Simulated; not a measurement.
# Hg3P2: further runs on a relaxed guess, part 3 of 4

This session takes a relaxed cell of Hg3P2 and sets out to locate the band edges and the effective masses and see how the gap depends on the functional.

DFT PBE, scalar-relativistic, plane waves, PAW.

### 6 Levels beside the edges (PBE with spin-orbit coupling)

Contents of input.yaml:

```yaml
crystal:
  lattice:
    - [3.6187273446, 2.0892732065, 3.5992202581]
    - [-3.6187273446, 2.0892732065, 3.5992202581]
    - [0.0, -4.178546413, 3.5992202581]
  atoms:
    - { symbol: Hg, position: [0.5, 0.0, 0.0] }
    - { symbol: Hg, position: [0.0, 0.5, 0.0] }
    - { symbol: Hg, position: [0.0, 0.0, 0.5] }
    - { symbol: P, position: [0.2843539437, 0.2843539437, 0.2843539437] }
    - { symbol: P, position: [0.7156460563, 0.7156460563, 0.7156460563] }
basis:
  ecutwfc: 420
kpoints:
  mp_grid: { grid: [6, 6, 6] }
hamiltonian:
  xc: pbe
scf:
  occupations: { method: gaussian, width: 0.02 }
output:
  forces: false
  stress: false
  eigenvalues: true
  eigenstates:
    kpoints:
      - [0.0, 0.5, 0.5]
      - [0.011518767, 0.488481233, 0.5]
      - [-0.011518767, 0.511518767, 0.5]
      - [0.006650363, 0.506650363, 0.486699274]
      - [-0.006650363, 0.493349637, 0.513300726]
      - [0.011456674, 0.511456674, 0.511456674]
      - [-0.011456674, 0.488543326, 0.488543326]
      - [0.012847515, 0.496557519, 0.490594966]
      - [-0.012847515, 0.503442481, 0.509405034]
      - [0.01624609, 0.499956094, 0.508101092]
      - [-0.01624609, 0.500043906, 0.491898908]
      - [0.012803609, 0.512803609, 0.498696058]
      - [-0.012803609, 0.487196391, 0.501303942]
      - [0.017104466, 0.50380374, 0.498935336]
      - [-0.017104466, 0.49619626, 0.501064664]
      - [0.0, 0.0, 0.0]
      - [0.011518767, -0.011518767, 0.0]
      - [-0.011518767, 0.011518767, 0.0]
      - [0.006650363, 0.006650363, -0.013300726]
      - [-0.006650363, -0.006650363, 0.013300726]
      - [0.011456674, 0.011456674, 0.011456674]
      - [-0.011456674, -0.011456674, -0.011456674]
      - [0.012847515, -0.003442481, -0.009405034]
      - [-0.012847515, 0.003442481, 0.009405034]
      - [0.01624609, -4.3906e-05, 0.008101092]
      - [-0.01624609, 4.3906e-05, -0.008101092]
      - [0.012803609, 0.012803609, -0.001303942]
      - [-0.012803609, -0.012803609, 0.001303942]
      - [0.017104466, 0.00380374, -0.001064664]
      - [-0.017104466, -0.00380374, 0.001064664]
    e_range: [-3.163502, 3.163502]
magnetization:
  noncollinear: true
  spin_orbit: true
checkpoint:
  read: start.run
  write: ck
  compress: false
  write_wavefunctions: false
  write_every: 100000
```

Command:

```
$ dft run input.yaml --threads 1 --pin off --max-ram 2560MiB --backend cpu --events-out ev --progress --plain --runs-dir out
```

Output:

```text
Warning: checkpoint.read: basis.xc_grid differs: saved 2, current 1 (points along each axis for each point of the dense box; where the key is left out runs that use forces, runs that use the stress, dielectric runs by a finite field, finite-displacement phonons, runs of phonons.displacement_patterns under a GGA or a meta-GGA, phonons by method: dfpt, dielectric runs by the response, runs on support functions, runs on PAW files under a meta-GGA or a hybrid on one, runs at kind: all_electron or under a hybrid on a GGA, runs under a text's formulas of a gradient, and runs on PAW files that evaluate rPW86 or Becke's exchange or LYP's correlation can take a finer level, which can go by the root key accuracy; a number is taken as typed: the saved number, typed, holds this deck to the state's level, where the deck is accepted there); the SCF iterates at this deck's level from the saved density; a trajectory continued from that state goes on on another energy surface; basis.xc_grid: 2, typed and accepted, keeps it on the saved one
Warning: RAYON_NUM_THREADS=1 ignored (pool sized by the plan → 1); use --threads N
Engine: dft, aarch64-unknown-linux-gnu
Pseudopotentials: kind: paw_fr
Pseudopotential: Hg, paw_fr, valence charge 20, recommended cutoff 420 eV (normal), Hg.paw#standard-fr
Pseudopotential: P, paw_fr, valence charge 5, recommended cutoff 420 eV (normal), P.paw#standard-fr
Functional definition: PBE
  parameter kappa = 0.804
  parameter beta = 0.06672455060314922
  exchange = pbe_x(kappa = kappa, mu = beta*pi^2/3)
  correlation = pbe_c(beta = beta)
non-collinear run that drives no moment, with spin-orbit: no starting moment large enough to seed its density (crystal.atoms[].spin), no starting occupations that ask for one, no magnetisation constraint and no magnetic field, so the semilocal B_xc is pinned to zero
Crystal: 5 atoms, lattice volume = 163.272 Å³
Basis set: ecut = 420 eV, 3175 PW (Γ)
Bands: 84, of which v1, the nominal top of the filled ones, is band 70 counted from 1 (69 counted from 0)
Symmetry: 12 space group operations + 12 with time reversal
Magnetic group: BNS 166.98 (UNI 1328), of the structure as read, at distance tolerance 5.5e-5 Å
k-points: 32 of 216
Projection manifold: j_resolved (fully-relativistic pseudo-atomic orbitals)
Non-local potential: Hg, projectors of the file, l = 0: 3, l = 1: 4, l = 2: 4, l = 3: 2
Non-local potential: P, projectors of the file, l = 0: 2, l = 1: 4, l = 2: 4
PAW form: soft (Blöchl's): semilocal exchange-correlation on the pseudo side does not see the compensation charge
PAW one-centre angular grid: Hg, 590 points (default); XC on 64 Gauss nodes
PAW one-centre angular grid: P, 110 points (default); XC on 64 Gauss nodes
Initial density: read from a saved state, or passed on in memory by an earlier SCF of this step, an earlier step, the calling program or the single point that the run made first
Initial wavefunctions: pseudopotential atomic-orbital guess
Functional: x = pbe(κ = 0.804, μ = 0.2195149727645171), c = pbe(β = 0.06672455060314922)
iter 1 solved again at ethr=5.43e-7 eV; its pass at ethr=3.10e-3 eV (dr2=3.80e-4 eV) is discarded
SCF iter   1: F=—  HF=-43073.253694 eV  |F-HF|=—  |Δ(HF+E_count)|=         —  Δρ=4.35e-6  dr2=4.96e-8  dr2_m=0.00e0 (ungated)  ethr=5.43e-7  |M|=0.00e0 ∫|m|=0.00e0 μB  |m|>n=0.0e0 m-floor=0.0e0 τ_xc=0.0e0  β_m=0.30  ⟨swp⟩=3.5  Hψ=10447  notcnv=0
eigensolver tolerance schedule: the retry pair's looser diagonalisation over-reported the residual by 7659.14 of it (diagonalisation noise at an unbounded share of the residual, at the tolerance the schedule requests for it); recorded, not acted on — ethr = c·dr2/N_el stays at c = 1.0e-1
preconditioner: auto → Resta (q_TF=auto, 2.369 Å⁻¹)  ε∞=5.5  [insulator: Δε(μ)=1.664 eV  Ē_g=9.297 eV  σ=0.020 eV  W_gap=1.00  n_scr=32 (ndim 8)  ℏωp=19.7 eV  f_vac=0.143  D(μ)=0.00/eV (n_scr^D=0)  ε∞_Penn≈5.5]
spin=Noncollinear: Resta preconditioning applied to the charge; magnetization (m_x, m_y, m_z) channels mix plain (no charge-response kernel on spin).
SCF iter   2: F=—  HF=-43073.253569 eV  |F-HF|=—  |Δ(HF+E_count)|=   1.24e-4  Δρ=2.96e-6  dr2=2.55e-8  dr2_m=0.00e0 (ungated)  ethr=7.09e-11  |M|=0.00e0 ∫|m|=0.00e0 μB  |m|>n=0.0e0 m-floor=0.0e0 τ_xc=0.0e0  β_m=0.58  ⟨swp⟩=7.1  Hψ=4968  notcnv=0
SCF iter   3: F=-43073.253569 eV  HF=-43073.253569 eV  |F-HF|=6.18e-9  |Δ(HF+E_count)|=   1.83e-8  Δρ=1.22e-6  dr2=6.15e-9  dr2_m=0.00e0 (ungated)  ethr=3.65e-11  |M|=0.00e0 ∫|m|=0.00e0 μB  |m|>n=0.0e0 m-floor=0.0e0 τ_xc=0.0e0  ⟨swp⟩=1.0  Hψ=3435  notcnv=0
SCF 1 converged in 3 iterations: F = -43073.253569 eV  dr2 = 6.15e-9
NSCF: frozen V_eff on 30 k-points
SCF converged after 3 iterations
Magnetization: |M| = 0.0000 μB,  M = (+0.0000, +0.0000, +0.0000) μB
Absolute magnetization: 0.0000 μB (∫|m|)
  site 0: m = (+0.0000, +0.0000, +0.0000) μB, |m| = 0.0000 μB  (R = 1.01 Å)
  site 1: m = (+0.0000, +0.0000, +0.0000) μB, |m| = 0.0000 μB  (R = 1.01 Å)
  site 2: m = (+0.0000, +0.0000, +0.0000) μB, |m| = 0.0000 μB  (R = 1.01 Å)
  site 3: m = (+0.0000, +0.0000, +0.0000) μB, |m| = 0.0000 μB  (R = 1.01 Å)
  site 4: m = (+0.0000, +0.0000, +0.0000) μB, |m| = 0.0000 μB  (R = 1.01 Å)
Free energy (F): -43073.253569 eV
Harris-Foulkes:  -43073.253569 eV  (|F-HF|=6.18e-9)
Internal energy: -43073.253569 eV  (E = F + TS)
E sigma→0 (E₀):  -43073.253569 eV
Fermi energy:    6.640558 eV
--- Per-component energies (eV) ---
  E_band       = -1674.060392
  E_kinetic    = 1948.642659
  E_local      = -11321.148997  (includes V_loc(G=0)·N_el)
  E_nonlocal   = 235.648375
  E_hartree    = 4843.518564
  E_xc         = -783.577218
  E_vxc        = -907.163333  (∫ρ·V_xc dr)
  E_paw        = -31060.265039  (= ΣΔE_a)
  E_vpaw       = -1317.080956  (= ΣTr[D̂ρ^β])
  E_aug_tail   = 0.002645  (compensation charges beyond the density's cutoff)
  E_ewald      = -6936.074559
  E_smearing   = -0.000000  (= −TS)
  E_closure    = -0.000000  (closes the sum)
  Σ components = -43073.253569   (vs F -43073.253569, Δ=0.00e0)
--- Band table (eV; the first three rows and the last of 32) ---
  k-point 0: bands = ["-108.2110", "-108.2110", "-108.2110", "-108.2110", "-108.2110", "-108.2110", "-70.2837", "-70.2837", "-70.2836", "-70.2836", "-70.2831", "-70.2831", "-52.0602", "-52.0602", "-52.0570", "-52.0570", "-52.0559", "-52.0559", "-51.9579", "-51.9579", "-51.9562", "-51.9562", "-51.9559", "-51.9559", "-5.0887", "-5.0887", "-3.0609", "-3.0609", "-2.0541", "-2.0541", "-1.7656", "-1.7656", "-1.3578", "-1.3578", "-1.3031", "-1.3031", "-1.2358", "-1.2358", "-1.1533", "-1.1533", "-0.5764", "-0.5764", "-0.0044", "-0.0044", "0.2579", "0.2579", "0.4132", "0.4132", "0.5251", "0.5251", "0.5297", "0.5297", "0.6405", "0.6405", "0.6434", "0.6434", "0.8412", "0.8412", "3.1676", "3.1676", "3.3266", "3.3266", "4.0782", "4.0782", "4.7635", "4.7635", "4.8851", "4.8851", "5.2229", "5.2229", "7.4722", "7.4722", "7.7834", "7.7834", "8.3495", "8.3495", "9.6833", "9.6833", "9.7446", "9.7446", "11.3303", "11.3303", "12.1643", "12.1643"]
  k-point 1: bands = ["-108.2110", "-108.2110", "-108.2110", "-108.2110", "-108.2110", "-108.2110", "-70.2837", "-70.2837", "-70.2836", "-70.2836", "-70.2831", "-70.2831", "-52.0599", "-52.0599", "-52.0571", "-52.0571", "-52.0560", "-52.0560", "-51.9578", "-51.9578", "-51.9562", "-51.9562", "-51.9560", "-51.9560", "-5.0082", "-5.0082", "-3.3240", "-3.3240", "-1.9566", "-1.9566", "-1.6670", "-1.6670", "-1.3495", "-1.3495", "-1.2991", "-1.2991", "-1.2352", "-1.2352", "-1.1397", "-1.1397", "-0.4951", "-0.4951", "0.0186", "0.0186", "0.2575", "0.2575", "0.4112", "0.4112", "0.5042", "0.5042", "0.5400", "0.5400", "0.6347", "0.6347", "0.6424", "0.6424", "0.8215", "0.8215", "3.0387", "3.0387", "3.2687", "3.2687", "3.6517", "3.6517", "4.7591", "4.7591", "5.0494", "5.0494", "5.2388", "5.2388", "7.7431", "7.7431", "7.9926", "7.9926", "8.7964", "8.7964", "9.7230", "9.7230", "9.7884", "9.7884", "11.1789", "11.1789", "11.7792", "11.7792"]
  k-point 2: bands = ["-108.2110", "-108.2110", "-108.2110", "-108.2110", "-108.2110", "-108.2110", "-70.2837", "-70.2837", "-70.2835", "-70.2835", "-70.2832", "-70.2832", "-52.0594", "-52.0594", "-52.0574", "-52.0574", "-52.0563", "-52.0563", "-51.9576", "-51.9576", "-51.9565", "-51.9565", "-51.9560", "-51.9560", "-4.7844", "-4.7844", "-3.7946", "-3.7946", "-1.8823", "-1.8823", "-1.4674", "-1.4674", "-1.3333", "-1.3333", "-1.2885", "-1.2885", "-1.2401", "-1.2401", "-1.1308", "-1.1308", "-0.3250", "-0.3250", "0.1180", "0.1180", "0.2615", "0.2615", "0.3723", "0.3723", "0.4526", "0.4526", "0.5552", "0.5552", "0.6340", "0.6340", "0.6775", "0.6775", "0.7823", "0.7823", "2.7306", "2.7306", "3.0623", "3.0623", "3.2506", "3.2506", "4.6483", "4.6483", "4.9698", "4.9698", "5.4574", "5.4574", "8.3998", "8.3998", "8.8304", "8.8304", "9.4736", "9.4736", "9.8537", "9.8537", "9.9108", "9.9108", "10.6486", "10.6486", "11.0114", "11.0114"]
  k-point 31: bands = ["-108.2110", "-108.2110", "-108.2110", "-108.2110", "-108.2110", "-108.2110", "-70.2836", "-70.2836", "-70.2836", "-70.2836", "-70.2832", "-70.2832", "-52.0602", "-52.0602", "-52.0572", "-52.0572", "-52.0557", "-52.0557", "-51.9581", "-51.9581", "-51.9562", "-51.9562", "-51.9558", "-51.9558", "-4.9093", "-4.9093", "-3.2567", "-3.2567", "-2.0157", "-2.0157", "-1.7424", "-1.7424", "-1.3489", "-1.3489", "-1.2842", "-1.2842", "-1.2247", "-1.2247", "-1.0148", "-1.0148", "-0.3971", "-0.3971", "-0.0371", "-0.0371", "0.1994", "0.1994", "0.4672", "0.4672", "0.5143", "0.5143", "0.5524", "0.5524", "0.6797", "0.6797", "0.7479", "0.7479", "1.2159", "1.2159", "2.7670", "2.7670", "2.8565", "2.8565", "3.6206", "3.6206", "3.7121", "3.7121", "3.9388", "3.9388", "4.2618", "4.2618", "8.3655", "8.3655", "10.0530", "10.0530", "10.3130", "10.3130", "10.3708", "10.3708", "10.3713", "10.3713", "10.8141", "10.8141", "12.7181", "12.7181"]
```

Run time: 3.1 min. Hardware: 1 thread of Arm Neoverse V1, shared host; peak memory 0.88 GiB.

The search puts the valence top at k = (0.000, 0.500, 0.500) and the conduction bottom at (0.000, 0.000, 0.000), 1.66 eV apart.

Effective masses from the curvature, by central differences over 0.02 1/Å, in electron masses along Cartesian directions (n/a: flat, of the wrong sign, or not an extremum):

| carrier | band | x | y | z | [110] | [101] | [011] | [111] |
| --- | --- | --- | --- | --- | --- | --- | --- | --- |
| hole | 70 spinor | 0.26 | 0.67 | 1.42 | 0.21 | 0.77 | 1.99 | 0.42 |
| hole | 69 spinor | 0.26 | 0.67 | 1.42 | 0.21 | 0.77 | 1.99 | 0.42 |
| electron | 71 spinor | 0.59 | 0.59 | 0.44 | 0.59 | 0.51 | 0.51 | 0.53 |
| electron | 72 spinor | 0.59 | 0.59 | 0.44 | 0.59 | 0.51 | 0.51 | 0.53 |

[end of part 3 of 4]
